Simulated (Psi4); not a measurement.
**CH3BFN (SMILES [H]/N=C(\B)F) at MP3/def2-SVPD**

What is the vertical electron affinity of CH3BFN at MP3/def2-SVPD? The job is set up through a QCSchema input.

The calculation is run with Psi4 1.11.

2 further runs of the same task are left out: 2 set aside as unsound or not needed.

## Step 1: Starting point

CH3BFN has 7 atoms, charge 0, and is taken as a singlet. As SMILES, `[H]/N=C(\B)F`. Geometry: relaxed at PBE0-D4/def2-TZVP.

Bond lengths: B1–C2 1.561 Å, C2–N3 1.256 Å, C2–F4 1.341 Å, B1–H5 1.191 Å, B1–H6 1.192 Å, N3–H7 1.018 Å. Angles: B1–C2–N3 126.3°, B1–C2–F4 116.4°, N3–C2–F4 117.0°, C2–B1–H5 119.8°, C2–B1–H6 118.6°, C2–N3–H7 110.2°, H5–B1–H6 121.5°.

## Step 2: The energy at MP3/def2-SVPD

ch3bfn.json

```json
{
  "schema_name": "qcschema_input",
  "schema_version": 1,
  "molecule": {
    "schema_name": "qcschema_molecule",
    "schema_version": 2,
    "symbols": ["B", "C", "N", "F", "H", "H", "H"],
    "geometry": [-0.66234901, 1.63518002, -0.47564407, 1.07978951, -0.67217558, 0.10639158, 0.37359885, -2.81115658, 0.85415621, 3.52301641, -0.42273173, -0.51835188, -0.32238728, 2.8510298, -2.33872505, -2.40373163, 2.042416, 0.89402943, -1.47228562, -2.75106329, 1.39178329],
    "molecular_charge": 0,
    "molecular_multiplicity": 1,
    "fix_symmetry": "c1",
    "fix_com": true,
    "fix_orientation": true
  },
  "driver": "energy",
  "model": {
    "method": "mp3",
    "basis": "def2-SVPD"
  },
  "keywords": {
    "puream": true,
    "e_convergence": 1e-09,
    "d_convergence": 1e-08,
    "scf_type": "pk",
    "num_frozen_docc": 4,
    "mp_type": "conv"
  }
}
```

Launch:

```console
$ psi4 --qcschema ch3bfn.json -n 1 --memory 1600MB
```

stdout:

```text
[...]
  Running in c1 symmetry.
[...]
  Nuclear repulsion =  102.238370907908603
[...]
  Multiplicity = 1
[...]
  Nalpha       = 15
  Nbeta        = 15
[...]
    Number of basis functions: 107
[...]
   @RHF iter   1:  -217.90982358029584   -8.51462e-01   3.55039e-03 ADIIS/DIIS
[...]
   @RHF iter  13:  -217.98593733264292   -2.45848e-11   6.50306e-09 DIIS
[...]
    Orbital Energies [Eh]
    ---------------------
    Doubly Occupied:
       1A    -26.316573     2A    -15.586960     3A    -11.366663
       4A     -7.656937     5A     -1.618108     6A     -1.228197
       7A     -0.874994     8A     -0.794352     9A     -0.714247
      10A     -0.705478    11A     -0.656158    12A     -0.586709
      13A     -0.538515    14A     -0.464895    15A     -0.455981
[...]
  @RHF Final Energy:  -217.98593733264292
   => Energetics <=
    Nuclear Repulsion Energy =            102.2383709079086032
    One-Electron Energy =                -501.3190813868395708
    Two-Electron Energy =                 181.0947731462880768
    Total Energy =                       -217.9859373326429193
[...]
 Multipole Moments:
 ------------------------------------------------------------------------------------
     Multipole            Electronic (a.u.)      Nuclear  (a.u.)        Total (a.u.)
 ------------------------------------------------------------------------------------
 L = 1.  Multiply by 2.5417464519 to convert [e a0] to [Debye]
 Dipole X            :        -34.2714750           33.2909271           -0.9805478
 Dipole Y            :         17.9117625          -17.1974525            0.7143100
 Dipole Z            :          0.5422305           -0.4788566            0.0633738
 Magnitude           :                                                    1.2147959
[...]
	SCS-MP2 Total Energy (a.u.)        :  -218.55440794049753
	SOS-MP2 Total Energy (a.u.)        :  -218.54925048305751
[...]
	SOS-PI-MP2 Total Energy (a.u.)     :  -218.59258226385865
[...]
	MP2 Total Energy (a.u.)            :  -218.56472285537751
[...]
	SCS-MP3 Total Energy (a.u.)        :  -218.55923853664103
[...]
	MP3 Total Energy (a.u.)            :  -218.58404523995156
[...]
```

The result, in JSON:

```text
{
 "driver": "energy",
 "model": {
  "method": "mp3",
  "basis": "def2-SVPD"
 },
 "success": true,
 "return_result": -218.58404523995156,
 "properties": {
  "calcinfo_nbasis": 107,
  "calcinfo_nmo": 107,
  "calcinfo_nalpha": 15,
  "calcinfo_nbeta": 15,
  "calcinfo_natom": 7,
  "nuclear_repulsion_energy": 102.2383709079086,
  "return_energy": -218.58404523995156,
  "scf_one_electron_energy": -501.31908138683957,
  "scf_two_electron_energy": 181.09477314628808,
  "scf_dipole_moment": [-0.9805478428848602, 0.7143099733340108, 0.06337383612658454],
  "scf_total_energy": -217.98593733264292,
  "scf_iterations": 13,
  "mp2_same_spin_correlation_energy": -0.14546771472335385,
  "mp2_opposite_spin_correlation_energy": -0.433317808011231,
  "mp2_singles_energy": 0.0,
  "mp2_doubles_energy": -0.5787855227345848,
  "mp2_correlation_energy": -0.5787855227345915,
  "mp2_total_energy": -218.5647228553775
 }
}
```

It took 14 s on 1 thread of Intel Xeon Platinum 8375C at 2.90GHz (Ice Lake), shared host; peak memory 1.3 GiB.

## Step 3: The doublet anion at the same level

job.json

```json
{
 "schema_name": "qcschema_input",
 "schema_version": 1,
 "molecule": {
  "schema_name": "qcschema_molecule",
  "schema_version": 2,
  "symbols": ["B", "C", "N", "F", "H", "H", "H"],
  "geometry": [-0.66234901, 1.63518002, -0.47564407, 1.07978951, -0.67217558, 0.10639158, 0.37359885, -2.81115658, 0.85415621, 3.52301641, -0.42273173, -0.51835188, -0.32238728, 2.8510298, -2.33872505, -2.40373163, 2.042416, 0.89402943, -1.47228562, -2.75106329, 1.39178329],
  "molecular_charge": -1,
  "molecular_multiplicity": 2,
  "fix_symmetry": "c1",
  "fix_com": true,
  "fix_orientation": true
 },
 "driver": "energy",
 "model": {
  "method": "mp3",
  "basis": "def2-SVPD"
 },
 "keywords": {
  "reference": "uhf",
  "puream": true,
  "e_convergence": 1e-09,
  "d_convergence": 1e-08,
  "scf_type": "pk",
  "num_frozen_docc": 4,
  "maxiter": 200,
  "mp_type": "conv"
 }
}
```

Launch:

```console
$ psi4 --qcschema job.json -n 1 --memory 1600MB
```

stdout:

```text
[...]
  Running in c1 symmetry.
[...]
  Nuclear repulsion =  102.238370907908603
[...]
  Multiplicity = 2
[...]
  Nalpha       = 16
  Nbeta        = 15
[...]
    Number of basis functions: 107
[...]
   @UHF iter   1:  -217.86708104197999   -8.08720e-01   4.14490e-03 ADIIS/DIIS
[...]
   @UHF iter  19:  -217.98877359561823   -4.03588e-12   5.87439e-09 DIIS
[...]
   @S^2 Observed:                7.967926319E-01
[...]
    Orbital Energies [Eh]
    ---------------------
    Alpha Occupied:
       1A    -26.112725     2A    -15.352611     3A    -11.132783
       4A     -7.343577     5A     -1.414600     6A     -1.009696
       7A     -0.658177     8A     -0.570833     9A     -0.504461
      10A     -0.495132    11A     -0.437813    12A     -0.343859
      13A     -0.292888    14A     -0.257937    15A     -0.231339
      16A     -0.038627
    Alpha Virtual:
      17A      0.220764    18A      0.276313    19A      0.319361
      20A      0.333636    21A      0.339619    22A      0.349886
      23A      0.356167    24A      0.370867    25A      0.387421
[...]
  @UHF Final Energy:  -217.98877359561823
   => Energetics <=
    Nuclear Repulsion Energy =            102.2383709079086032
    One-Electron Energy =                -508.2647018013901743
    Two-Electron Energy =                 188.0375572978633727
    Total Energy =                       -217.9887735956182269
  UHF NO Occupations:
  HONO-2 :   14  A 1.9967062
  HONO-1 :   15  A 1.9814924
[...]
 Multipole Moments:
 ------------------------------------------------------------------------------------
     Multipole            Electronic (a.u.)      Nuclear  (a.u.)        Total (a.u.)
 ------------------------------------------------------------------------------------
 L = 1.  Multiply by 2.5417464519 to convert [e a0] to [Debye]
 Dipole X            :        -33.9245665           33.2909271           -0.6336394
 Dipole Y            :         17.0273731          -17.1974525           -0.1700794
 Dipole Z            :          0.6979110           -0.4788566            0.2190543
 Magnitude           :                                                    0.6916724
[...]
	SCS-MP2 Total Energy (a.u.)        :  -218.56772668129631
	SOS-MP2 Total Energy (a.u.)        :  -218.55993970769586
[...]
	SOS-PI-MP2 Total Energy (a.u.)     :  -218.60387556247107
[...]
	MP2 Total Energy (a.u.)            :  -218.58330062849717
[...]
	SCS-MP3 Total Energy (a.u.)        :  -218.57291401625369
[...]
	MP3 Total Energy (a.u.)            :  -218.60404996832668
[...]
```

The result, in JSON:

```text
{
 "driver": "energy",
 "model": {
  "method": "mp3",
  "basis": "def2-SVPD"
 },
 "success": true,
 "return_result": -218.60404996832668,
 "properties": {
  "calcinfo_nbasis": 107,
  "calcinfo_nmo": 107,
  "calcinfo_nalpha": 16,
  "calcinfo_nbeta": 15,
  "calcinfo_natom": 7,
  "nuclear_repulsion_energy": 102.2383709079086,
  "return_energy": -218.60404996832668,
  "scf_one_electron_energy": -508.2647018013902,
  "scf_two_electron_energy": 188.03755729786337,
  "scf_dipole_moment": [-0.63363940796512, -0.17007943201328146, 0.2190543331499959],
  "scf_total_energy": -217.98877359561823,
  "scf_iterations": 19,
  "mp2_same_spin_correlation_energy": -0.15516848512690318,
  "mp2_opposite_spin_correlation_energy": -0.4393585477520336,
  "mp2_singles_energy": 0.0,
  "mp2_doubles_energy": -0.5945270328789368,
  "mp2_correlation_energy": -0.5945270328789434,
  "mp2_total_energy": -218.58330062849717
 }
}
```

It took 27 s on 1 thread of Intel Xeon Platinum 8375C at 2.90GHz (Ice Lake), shared host; peak memory 1.3 GiB.

## Step 4: Results

Level: MP3/def2-SVPD, 4 core orbitals frozen.

| quantity | value |
| --- | --- |
| singlet CH3BFN: total energy | -218.58405 Eh |
| singlet CH3BFN: HOMO energy (Hartree–Fock orbitals) | -12.41 eV |
| singlet CH3BFN: LUMO energy (Hartree–Fock orbitals) | 0.79 eV |
| singlet CH3BFN: HOMO–LUMO gap (Hartree–Fock orbitals) | 13.19 eV |
| singlet CH3BFN: correlation energy (4 core orbitals frozen) | -598.1 mEh |
| doublet anion: total energy | -218.60405 Eh |
| doublet anion: HOMO energy (Hartree–Fock orbitals) (highest over α and β) | -1.05 eV |
| doublet anion: LUMO energy (Hartree–Fock orbitals) (lowest over α and β) | 6.01 eV |
| doublet anion: correlation energy (4 core orbitals frozen) | -615.3 mEh |
| doublet anion: ⟨S²⟩ of the reference determinant | 0.797 |
| vertical electron affinity (to the doublet anion) | 0.544 eV |

In words: At fixed nuclei the extra electron is bound by 0.54 eV (12.6 kcal/mol).
